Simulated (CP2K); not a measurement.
# C2H6AlFO (SMILES CO[CH2][AlH][F]), run twice

Aim: the energy of C2H6AlFO at GFN2-xTB.

Program for the calculation: CP2K 2026.2.

## Step 1: The structure to begin with

C2H6AlFO has 11 atoms, charge 0, and is taken as a singlet. As SMILES, `CO[CH2][AlH][F]`. Geometry: a GFN2-xTB relaxation, a rough one for these elements and not checked as a minimum.

Bond lengths: C1–O2 1.378 Å, O2–C3 1.444 Å, C3–Al4 2.005 Å, Al4–F5 1.651 Å, C1–H6 1.096 Å, C1–H7 1.088 Å, C1–H8 1.125 Å, C3–H9 1.100 Å, C3–H10 1.093 Å, Al4–H11 1.524 Å. Some angles: C1–O2–C3 111.9°, O2–C3–Al4 86.1°, C3–Al4–F5 129.2°, O2–C1–H6 112.4°, O2–C1–H7 108.2°, O2–C1–H8 110.3°, O2–C3–H9 110.0°, O2–C3–H10 104.7°, Al4–C3–H9 125.2°, Al4–C3–H10 119.0°.

## Step 2: First attempt

Contents of molecule.pdb:

```
HETATM    1 C    MOL A   1      -0.656   0.095   1.166  1.00  0.00           C
HETATM    2 O    MOL A   1       0.552   0.586   0.720  1.00  0.00           O
HETATM    3 C    MOL A   1       0.498   0.962  -0.673  1.00  0.00           C
HETATM    4 Al   MOL A   1       0.492  -1.005  -1.064  1.00  0.00          AL
HETATM    5 F    MOL A   1      -0.394  -1.845  -2.175  1.00  0.00           F
HETATM    6 H    MOL A   1      -1.458   0.840   1.105  1.00  0.00           H
HETATM    7 H    MOL A   1      -0.530  -0.236   2.195  1.00  0.00           H
HETATM    8 H    MOL A   1      -0.974  -0.785   0.541  1.00  0.00           H
HETATM    9 H    MOL A   1      -0.346   1.646  -0.846  1.00  0.00           H
HETATM   10 H    MOL A   1       1.415   1.533  -0.842  1.00  0.00           H
HETATM   11 H    MOL A   1       1.400  -1.791  -0.126  1.00  0.00           H
END
```

Contents of mol.inp:

```
&GLOBAL
    PROJECT mol
    RUN_TYPE ENERGY
    PRINT_LEVEL MEDIUM
&END
&FORCE_EVAL
    METHOD Quickstep
    &DFT
        &QS
            METHOD XTB
            EPS_DEFAULT 1.0E-10
            &XTB
                GFN_TYPE TBLITE
                &TBLITE
                    METHOD GFN2
                &END
                CHECK_ATOMIC_CHARGES F
            &END
        &END
        &POISSON
            PERIODIC NONE
            POISSON_SOLVER ANALYTIC
        &END
        &SCF
            SCF_GUESS ATOMIC
            EPS_SCF 1.0E-06
            MAX_SCF 150
            ADDED_MOS 8
            &DIAGONALIZATION
                ALGORITHM STANDARD
            &END
            &MIXING
                METHOD DIRECT_P_MIXING
                ALPHA 0.4
            &END
            &SMEAR ON
                METHOD FERMI_DIRAC
                ELECTRONIC_TEMPERATURE [K] 300
            &END
        &PRINT
            &MOMENTS
                PERIODIC F
                REFERENCE COM
                MAX_MOMENT 1
            &END
            &MO ON
                ENERGIES T
                OCCUPATION_NUMBERS T
                NDIGITS 6
                &EACH
                    QS_SCF 0
                &END
                ADD_LAST NUMERIC
            &END
            &HIRSHFELD OFF
            &END
        &END
    &END
    &SUBSYS
        &CELL
            ABC 12.9 13.5 14.4
            PERIODIC NONE
        &END
        &TOPOLOGY
            COORD_FILE_NAME molecule.pdb
            COORD_FILE_FORMAT PDB
            CONN_FILE_FORMAT OFF
            &CENTER_COORDINATES
            &END
        &END
    &END
&END
```

Launch:

```
OMP_NUM_THREADS=1 cp2k.psmp -i mol.inp -o mol.out
```

Standard output:

```text
Possible matches for unknown subsection

 MOMENTS

   subsection MOMENTS in section %__ROOT__%FORCE_EVAL%DFT%ENERGY_CORRECTION%PRINT score:  110
   subsection MOMENTS in section %__ROOT__%FORCE_EVAL%DFT%REAL_TIME_PROPAGATION%PRINT score:  110
   subsection MOMENTS in section %__ROOT__%FORCE_EVAL%DFT%PRINT score:  110
   subsection MOMENTS_FT in section %__ROOT__%FORCE_EVAL%DFT%REAL_TIME_PROPAGATION%PRINT score:  107
   enum SILENT in section %__ROOT__%GLOBAL%PRINT for keyword _SECTION_PARAMETERS_ score:  106

 *******************************************************************************
 *   ___                                                                       *
 *  /   \                                                                      *
 * [ABORT]                                                                     *
 *  \___/               unknown subsection MOMENTS of section PRINT            *
 *    |                                                                        *
 *  O/|                                                                        *
 * /| |                                                                        *
 * / \                                               input/input_parsing.F:192 *
 *******************************************************************************

 ===== Routine Calling Stack =====

            6 section_vals_parse
            5 section_vals_parse
            4 section_vals_parse
            3 section_vals_parse
            2 section_vals_parse
            1 read_input
```

Wall time 1.1 s (1 thread of Intel Xeon Platinum 8488C (Sapphire Rapids), shared host); peak memory 0.16 GiB.

## Step 3: What went wrong

The program refused the input.

The log says `\___/               unknown subsection MOMENTS of section PRINT`. What is wrong: a section of the input isn't closed.

## Step 4: Try two

molecule.pdb is that of step 2.

Contents of molecule.inp:

```
&GLOBAL
  PROJECT molecule
  RUN_TYPE ENERGY
  PRINT_LEVEL MEDIUM
&END GLOBAL
&FORCE_EVAL
  METHOD QS
  &DFT
    CHARGE 0
    MULTIPLICITY 1
    &QS
      METHOD XTB
      EPS_DEFAULT 1.0E-12
      &XTB
        GFN_TYPE TBLITE
        &TBLITE
          METHOD GFN2
        &END TBLITE
        CHECK_ATOMIC_CHARGES F
      &END XTB
    &END QS
    &POISSON
      PERIODIC NONE
      POISSON_SOLVER ANALYTIC
    &END POISSON
    &SCF
      SCF_GUESS ATOMIC
      EPS_SCF 1.0E-06
      MAX_SCF 150
      ADDED_MOS 8
      &DIAGONALIZATION
        ALGORITHM STANDARD
      &END DIAGONALIZATION
      &MIXING
        METHOD DIRECT_P_MIXING
        ALPHA 0.4
      &END MIXING
      &SMEAR ON
        METHOD FERMI_DIRAC
        ELECTRONIC_TEMPERATURE [K] 300
      &END SMEAR
    &END SCF
    &PRINT
      &MOMENTS
        PERIODIC F
        REFERENCE COM
        MAX_MOMENT 1
      &END MOMENTS
      &MO ON
        ENERGIES T
        OCCUPATION_NUMBERS T
        NDIGITS 6
        &EACH
          QS_SCF 0
        &END EACH
        ADD_LAST NUMERIC
      &END MO
      &HIRSHFELD OFF
      &END HIRSHFELD
    &END PRINT
  &END DFT
  &SUBSYS
    ! vacuum box
    &CELL
      ABC [angstrom] 12.9 13.5 14.4
      PERIODIC NONE
    &END CELL
    &TOPOLOGY
      COORD_FILE_NAME molecule.pdb
      COORD_FILE_FORMAT PDB
      CONN_FILE_FORMAT OFF
      &CENTER_COORDINATES
      &END CENTER_COORDINATES
    &END TOPOLOGY
  &END SUBSYS
&END FORCE_EVAL
```

Launch:

```
OMP_NUM_THREADS=1 cp2k.psmp -i molecule.inp -o molecule.out
```

Standard output:

```text
CP2K| version string:                                       CP2K version 2026.2
 CP2K| Input file name                                              molecule.inp

 GLOBAL| Basis set file name                                           BASIS_SET
 GLOBAL| Potential file name                                           POTENTIAL
 GLOBAL| Coordinate file name                                       molecule.pdb
 GLOBAL| Method name                                                        CP2K
 GLOBAL| Project name                                                   molecule
 GLOBAL| Run type                                                         ENERGY
 GLOBAL| FFT library                                                       FFTW3
 GLOBAL| Diagonalization library                                       ScaLAPACK
 GLOBAL| Global print level                                               MEDIUM
 GLOBAL| Total number of message passing processes                             1
 GLOBAL| Number of threads for this process                                    1
 GLOBAL| CPU model name                          Intel(R) Xeon(R) Platinum 8488C

[... 45 lines left out ...]
 xTB| tblite SCC mixer min weight:                                     1.000E+00
[... 1 line left out ...]
 xTB| tblite SCC mixer weight factor:                                  1.000E-02
[... 168 lines left out ...]
  *** SCF run converged in    16 steps ***
[... 2 lines left out ...]
  Repulsive potential energy:                                   0.12270347471879
[... 1 line left out ...]
  Self-consistent dispersion energy:                           -0.00529997009630
[... 2 lines left out ...]
  Electronic entropic energy:                                  -0.00000000000000
[... 2 lines left out ...]
  Total energy:                                               -17.27470722587880
[... 12 lines left out ...]
 TB_DIPOLE| Dipole type                                             non-periodic
[... 1 line left out ...]
 TB_DIPOLE| Moment [a.u.]          -0.21419934       0.47310724       0.33907157
[... 1 line left out ...]
 TB_DIPOLE| Derivative [a.u.]       0.00000000       0.00000000       0.00000000
[... 46 lines left out ...]
 -------------------------------------------------------------------------------
```

It took 1.2 s on 1 thread of Intel Xeon Platinum 8488C (Sapphire Rapids), shared host; peak memory 0.19 GiB.

## Step 5: Outcome

At GFN2-xTB:

| quantity | value |
| --- | --- |
| total energy | -17.27471 Eh |
| dipole moment (from atomic charges alone) | 1.58 D |
| HOMO energy | -10.46 eV |
| LUMO energy | -5.83 eV |
| HOMO–LUMO gap | 4.63 eV |

In words: Mulliken charges run from -0.28 on O2 to +0.42 on Al4.
